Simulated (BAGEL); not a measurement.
# BSiH3Cl2 (BCl2(SiH3)) at HF/STO-3G (density fitting with qzvpp-jkfit)

Aim: the vertical singlet–triplet gap of BSiH3Cl2 (BCl2(SiH3)) at HF/STO-3G (density fitting with qzvpp-jkfit), from 2 runs. 

The results are computed with BAGEL 1.2.2.

27 further runs of the same task are left out: 2 that didn't finish, 25 set aside as unsound or not needed.

### Step 1. The structure to begin with

BSiH3Cl2: 7 atoms, total charge 0, spin state singlet. As SMILES, `[SiH3]B(Cl)Cl`. Geometry: relaxed at GFN2-xTB.

Bond lengths: B1–Cl2 1.723 Å, B1–Cl3 1.722 Å, B1–Si4 1.995 Å, Si4–H5 1.465 Å, Si4–H6 1.465 Å, Si4–H7 1.467 Å. Angles: Cl2–B1–Cl3 116.4°, Cl2–B1–Si4 121.7°, Cl3–B1–Si4 121.9°, B1–Si4–H5 112.4°, B1–Si4–H6 112.3°, B1–Si4–H7 111.2°, H5–Si4–H6 107.4°, H5–Si4–H7 106.6°, H6–Si4–H7 106.6°.

### Step 2. The energy at HF/STO-3G (density fitting with qzvpp-jkfit)

job.json

```json
{ "bagel": [

{
  "title": "molecule",
  "basis": "sto-3g",
  "df_basis": "qzvpp-jkfit",
  "angstrom": true,
  "geometry": [
    { "atom": "B", "xyz": [    0.554390,    0.967680,    0.012110 ] },
    { "atom": "Cl", "xyz": [    2.276820,    1.023870,    0.033760 ] },
    { "atom": "Cl", "xyz": [   -0.259470,    2.484680,   -0.035890 ] },
    { "atom": "Si", "xyz": [   -0.439010,   -0.762310,    0.007960 ] },
    { "atom": "H", "xyz": [   -1.760140,   -0.648710,    0.630900 ] },
    { "atom": "H", "xyz": [    0.287620,   -1.822410,    0.711320 ] },
    { "atom": "H", "xyz": [   -0.660210,   -1.242790,   -1.360160 ] }
  ]
},
{
  "title": "hf"
},
{
  "title": "print",
  "file": "orbitals.molden",
  "orbitals": true
}

]}
```

Started as:

```sh
$ BAGEL_NUM_THREADS=1 BAGEL job.json > job.out
```

What it wrote:

```text
* using 1 threads per process

  ===============================================================
  ===============================================================

  *** Geometry ***

  { "atom" : "B", "xyz" : [      1.047645,      1.828650,      0.022885 ] },
  { "atom" : "Cl", "xyz" : [      4.302566,      1.934834,      0.063797 ] },
  { "atom" : "Cl", "xyz" : [     -0.490327,      4.695365,     -0.067822 ] },
  { "atom" : "Si", "xyz" : [     -0.829609,     -1.440557,      0.015042 ] },
  { "atom" : "H", "xyz" : [     -3.326183,     -1.225884,      1.192228 ] },
  { "atom" : "H", "xyz" : [      0.543523,     -3.443856,      1.344200 ] },
  { "atom" : "H", "xyz" : [     -1.247616,     -2.348533,     -2.570330 ] },

  Number of auxiliary basis functions:      513

  Since a DF basis is specified, we compute 2- and 3-index integrals:
    o Being stored without compression. Storage requirement is 0.005 GB

  Number of basis functions:       35
  Number of electrons      :       56

    * METHOD: MOLECULE                             0.20

  *** RHF ***

  === Nuclear Repulsion ===
   232.7810375599

      * DIIS with orbital gradients will be used.

  === RHF iteration (sto-3g) ===
      0      -1220.86023177          0.01329586           0.04
      1      -1220.95019300          0.00454714           0.03
      2      -1220.95954426          0.00075396           0.03
      3      -1220.96006604          0.00008163           0.04
      4      -1220.96007236          0.00002631           0.03
      5      -1220.96007307          0.00000522           0.03
      6      -1220.96007310          0.00000120           0.03
      7      -1220.96007310          0.00000010           0.03
      8      -1220.96007310          0.00000004           0.04
      9      -1220.96007310          0.00000002           0.03
     10      -1220.96007310          0.00000000           0.04
    * SCF iteration converged.

    * Permanent dipole moment:
           (    0.323555,     0.555441,    -0.011270) a.u.

    * METHOD: HF                                   0.49

    * METHOD: PRINT                                0.00

  ===============================================================
```

Wall time 0.83 s (1 thread of Arm Neoverse V1, shared host).

### Step 3. The triplet at the same level

calc.json

```json
{ "bagel" : [

{
  "title" : "molecule",
  "basis" : "sto-3g",
  "df_basis" : "qzvpp-jkfit",
  "angstrom" : "true",
  "geometry" : [
    { "atom" : "B", "xyz" : [       0.554390,       0.967680,       0.012110 ] },
    { "atom" : "Cl", "xyz" : [       2.276820,       1.023870,       0.033760 ] },
    { "atom" : "Cl", "xyz" : [      -0.259470,       2.484680,      -0.035890 ] },
    { "atom" : "Si", "xyz" : [      -0.439010,      -0.762310,       0.007960 ] },
    { "atom" : "H", "xyz" : [      -1.760140,      -0.648710,       0.630900 ] },
    { "atom" : "H", "xyz" : [       0.287620,      -1.822410,       0.711320 ] },
    { "atom" : "H", "xyz" : [      -0.660210,      -1.242790,      -1.360160 ] }
  ]
},

{
  "title" : "uhf",
  "nopen" : 2
},

{
  "title" : "print",
  "file" : "orbitals.molden",
  "orbitals" : "true"
}

]}
```

Started as:

```sh
$ BAGEL_NUM_THREADS=1 BAGEL calc.json > calc.out
```

What it wrote:

```text
* using 1 threads per process

  ===============================================================
  ===============================================================

  *** Geometry ***

  { "atom" : "B", "xyz" : [      1.047645,      1.828650,      0.022885 ] },
  { "atom" : "Cl", "xyz" : [      4.302566,      1.934834,      0.063797 ] },
  { "atom" : "Cl", "xyz" : [     -0.490327,      4.695365,     -0.067822 ] },
  { "atom" : "Si", "xyz" : [     -0.829609,     -1.440557,      0.015042 ] },
  { "atom" : "H", "xyz" : [     -3.326183,     -1.225884,      1.192228 ] },
  { "atom" : "H", "xyz" : [      0.543523,     -3.443856,      1.344200 ] },
  { "atom" : "H", "xyz" : [     -1.247616,     -2.348533,     -2.570330 ] },

  Number of auxiliary basis functions:      513

  Since a DF basis is specified, we compute 2- and 3-index integrals:
    o Being stored without compression. Storage requirement is 0.005 GB

  Number of basis functions:       35
  Number of electrons      :       56

    * METHOD: MOLECULE                             0.20

  *** Open-shell HF ***

  === Nuclear Repulsion ===
   232.7810375599

      * DIIS with orbital gradients will be used.

  === UHF iteration (sto-3g) ===
      0      -1220.70162213          0.01883021           0.07
      1      -1220.76576568          0.00554717           0.07
      2      -1220.77127419          0.00165487           0.07
      3      -1220.77196598          0.00061450           0.07
      4      -1220.77215922          0.00010915           0.07
      5      -1220.77218030          0.00002541           0.07
      6      -1220.77218203          0.00000961           0.07
      7      -1220.77218226          0.00000482           0.07
      8      -1220.77218231          0.00000153           0.07
      9      -1220.77218231          0.00000041           0.07
     10      -1220.77218231          0.00000008           0.07
     11      -1220.77218231          0.00000003           0.07
     12      -1220.77218231          0.00000001           0.07
     13      -1220.77218231          0.00000001           0.07
    * SCF iteration converged.

    * S^2 (UHF) is 2.0086

    * Permanent dipole moment:
           (    0.911573,     1.578328,    -0.034955) a.u.

    * METHOD: UHF                                  1.08

    * METHOD: PRINT                                0.00

  ===============================================================
```

It took 1.4 s on 1 thread of Arm Neoverse V1, shared host.

### Step 4. What came out

Level: HF/STO-3G (density fitting with qzvpp-jkfit).

| quantity | value |
| --- | --- |
| singlet: total energy | -1220.96007 Eh |
| singlet: dipole moment | 1.63 D |
| singlet: HOMO energy | -9.89 eV |
| singlet: LUMO energy | 4.90 eV |
| singlet: HOMO–LUMO gap | 14.79 eV |
| triplet: total energy | -1220.77218 Eh |
| triplet: dipole moment | 4.63 D |
| triplet: ⟨S²⟩ | 2.009 |
| vertical energy of the triplet above the singlet | 5.113 eV |

**Reading.** At this shape the triplet lies 5.11 eV (493 kJ/mol) above the singlet. In a minimal basis such a difference can be off by several eV, whatever the method.
